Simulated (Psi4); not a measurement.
# BPH3F3 (SMILES [BH3-][P+](F)(F)F) at wB97M-V/6-31G(d) (spherical functions)

Aim: the energy change on altering one bond length of BPH3F3 at wB97M-V/6-31G* (spherical functions), from 2 runs. 

The results are computed with Psi4 1.11.

1 further run of the same task is left out (set aside as unsound or not needed).

### Step 1. The system as given

BPH3F3: 8 atoms, total charge 0, spin state singlet. As SMILES, `[BH3-][P+](F)(F)F`. The coordinates come from a PBE0-D4/def2-TZVP relaxation.

Bond lengths: B1–P2 1.835 Å, P2–F3 1.542 Å, P2–F4 1.542 Å, P2–F5 1.542 Å, B1–H6 1.207 Å, B1–H7 1.207 Å, B1–H8 1.207 Å. Some angles: B1–P2–F3 117.7°, B1–P2–F4 117.7°, B1–P2–F5 117.7°, F3–P2–F4 100.1°, F3–P2–F5 100.1°, F4–P2–F5 100.1°, P2–B1–H6 102.9°, P2–B1–H7 102.9°, P2–B1–H8 102.9°, H6–B1–H7 115.1°.

### Step 2. A single-point energy at wB97M-V/6-31G(d) (spherical functions)

Input file calc.inp:

```
memory 2200 MB

molecule {
  0 1
  B     -0.079940     0.958130     0.502960
  P      0.055250    -0.662160    -0.347680
  F      0.301370    -1.910790     0.523410
  F     -1.155920    -1.141880    -1.173150
  F      1.178770    -0.833130    -1.390240
  H     -1.022770     0.798330     1.239980
  H     -0.266070     1.727350    -0.408780
  H      0.989320     1.064150     1.053500
  symmetry c1
}

set {
  basis                6-31G*
  puream               true
  e_convergence        1e-09
  d_convergence        1e-08
  scf_type             pk
  dft_radial_points    99
  dft_spherical_points 590
}

e_tot, wfn = energy('wb97m-v', return_wfn=True)
```

Started as:

```sh
psi4 -i calc.inp -o calc.out -n 1
```

calc.out:

```text
[...]
  Running in c1 symmetry.
[...]
  Nuclear repulsion =  269.858079594122216
[...]
  Multiplicity = 1
[...]
  Nalpha       = 25
  Nbeta        = 25
[...]
    Number of basis functions: 80
[...]
   @RKS iter   1:  -667.34319753973102   -2.47640e-01   6.58058e-03 DIIS/ADIIS
[...]
   @RKS iter  10:  -667.47384501242118   -8.18545e-12   7.25040e-09 DIIS
[...]
    Orbital Energies [Eh]
    ---------------------
    Doubly Occupied:
       1A    -77.598245     2A    -24.993617     3A    -24.993592
       4A    -24.993589     5A     -6.926744     6A     -6.855205
       7A     -5.041098     8A     -5.041098     9A     -5.034334
      10A     -1.459007    11A     -1.404331    12A     -1.404328
      13A     -0.843528    14A     -0.719594    15A     -0.713651
      16A     -0.713650    17A     -0.635610    18A     -0.635610
      19A     -0.620807    20A     -0.595951    21A     -0.595949
      22A     -0.578050    23A     -0.444643    24A     -0.433512
      25A     -0.433510
[...]
  @RKS Final Energy:  -667.47384501242118
   => Energetics <=
    Nuclear Repulsion Energy =            269.8580795941222163
    One-Electron Energy =               -1459.3674141482979394
    Two-Electron Energy =                 566.4051935566768634
    DFT Exchange-Correlation Energy =     -44.5741314725197029
    Empirical Dispersion Energy =           0.0000000000000000
    VV10 Nonlocal Energy =                  0.2044274575974218
    Total Energy =                       -667.4738450124211795
[...]
 Multipole Moments:
 ------------------------------------------------------------------------------------
     Multipole            Electronic (a.u.)      Nuclear  (a.u.)        Total (a.u.)
 ------------------------------------------------------------------------------------
 L = 1.  Multiply by 2.5417464519 to convert [e a0] to [Debye]
 Dipole X            :          0.4934133           -0.4372120            0.0562013
 Dipole Y            :         -5.9135129            5.2400376           -0.6734753
 Dipole Z            :         -3.1047272            2.7510784           -0.3536489
 Magnitude           :                                                    0.7627550
[...]
```

Wall time 91 s (1 thread of Intel Xeon 6975P-C (Granite Rapids), shared host); peak memory 1.4 GiB.

### Step 3. The distorted shape at the same level

Input file bf3h3p.xyz:

```xyz
8
BF3H3P
B     -0.641672     1.043611     1.024214
P     -0.506482    -0.576679     0.173574
F     -0.260362    -1.825309     1.044664
F     -1.717652    -1.056399    -0.651896
F      1.178770    -0.833130    -1.390240
H     -1.584502     0.883811     1.761234
H     -0.827802     1.812831     0.112474
H      0.427588     1.149631     1.574754
```

Input file bf3h3p.py:

```python
import psi4

psi4.set_memory(2200000000)
psi4.set_num_threads(1)
psi4.core.set_output_file('output.dat', False)

with open('bf3h3p.xyz') as f:
    atoms = ''.join(f.readlines()[2:])
geom = psi4.geometry('0 1\n' + atoms + 'symmetry c1\nno_reorient\nno_com')

psi4.set_options({
    'basis': '6-31G*',
    'puream': True,
    'e_convergence': 1e-09,
    'd_convergence': 1e-08,
    'scf_type': 'pk',
    'dft_radial_points': 99,
    'dft_spherical_points': 590,
})

E, wfn = psi4.energy("wb97m-v", return_wfn=True)
print(f'total energy {E:.8f} hartree = {E * 27.211386:.5f} eV')
```

Started as:

```sh
python bf3h3p.py
```

output.dat:

```text
[...]
  Running in c1 symmetry.
[...]
  Nuclear repulsion =  244.571821390108283
[...]
  Multiplicity = 1
[...]
  Nalpha       = 25
  Nbeta        = 25
[...]
    Number of basis functions: 80
[...]
   @RKS iter   1:  -667.12489115845221   -5.84271e-01   8.24291e-03 DIIS/ADIIS
[...]
   @RKS iter  15:  -667.34250992480929   -1.47793e-12   3.81596e-09 DIIS
[...]
    Orbital Energies [Eh]
    ---------------------
    Doubly Occupied:
       1A    -77.631562     2A    -25.028603     3A    -25.028587
       4A    -24.859037     5A     -6.958546     6A     -6.891998
       7A     -5.072768     8A     -5.071743     9A     -5.067120
      10A     -1.471654    11A     -1.433952    12A     -1.195469
      13A     -0.863555    14A     -0.734403    15A     -0.729533
      16A     -0.690058    17A     -0.653790    18A     -0.637454
      19A     -0.619522    20A     -0.528566    21A     -0.466701
      22A     -0.462969    23A     -0.446072    24A     -0.441979
      25A     -0.437787
[...]
  @RKS Final Energy:  -667.34250992480929
   => Energetics <=
    Nuclear Repulsion Energy =            244.5718213901082834
    One-Electron Energy =               -1409.1862274538989368
    Two-Electron Energy =                 541.4997178648582121
    DFT Exchange-Correlation Energy =     -44.4341104528485147
    Empirical Dispersion Energy =           0.0000000000000000
    VV10 Nonlocal Energy =                  0.2062887269716913
    Total Energy =                       -667.3425099248092920
[...]
 Multipole Moments:
 ------------------------------------------------------------------------------------
     Multipole            Electronic (a.u.)      Nuclear  (a.u.)        Total (a.u.)
 ------------------------------------------------------------------------------------
 L = 1.  Multiply by 2.5417464519 to convert [e a0] to [Debye]
 Dipole X            :         36.8696597          -37.7633458           -0.8936861
 Dipole Y            :         62.0813861          -62.3976209           -0.3162348
 Dipole Z            :         -3.5254172            4.1496383            0.6242210
 Magnitude           :                                                    1.1350468
[...]
```

On the terminal:

```text
total energy -667.34250992 hartree = -18159.31463 eV
```

Run time: 1.9 min. Hardware: 1 thread of Intel Xeon 6975P-C (Granite Rapids), shared host; peak memory 1.3 GiB.

### Step 4. Results

At wB97M-V/6-31G* (spherical functions):

| quantity | value |
| --- | --- |
| first shape: total energy | -667.47385 Eh |
| first shape: dipole moment | 1.94 D |
| first shape: HOMO energy | -11.80 eV |
| first shape: LUMO energy | 2.68 eV |
| first shape: HOMO–LUMO gap | 14.47 eV |
| distorted shape: total energy | -667.34251 Eh |
| distorted shape: dipole moment | 2.88 D |
| distorted shape: HOMO energy | -11.91 eV |
| distorted shape: LUMO energy | -1.77 eV |
| distorted shape: HOMO–LUMO gap | 10.15 eV |
| energy change with the P2–F5 bond stretched from 1.542 to 2.313 Å | 3.574 eV |

With the P2–F5 bond stretched from 1.542 to 2.313 Å the energy rises by 3.57 eV (345 kJ/mol). The first shape isn't relaxed at this level, so the change isn't measured from a minimum.
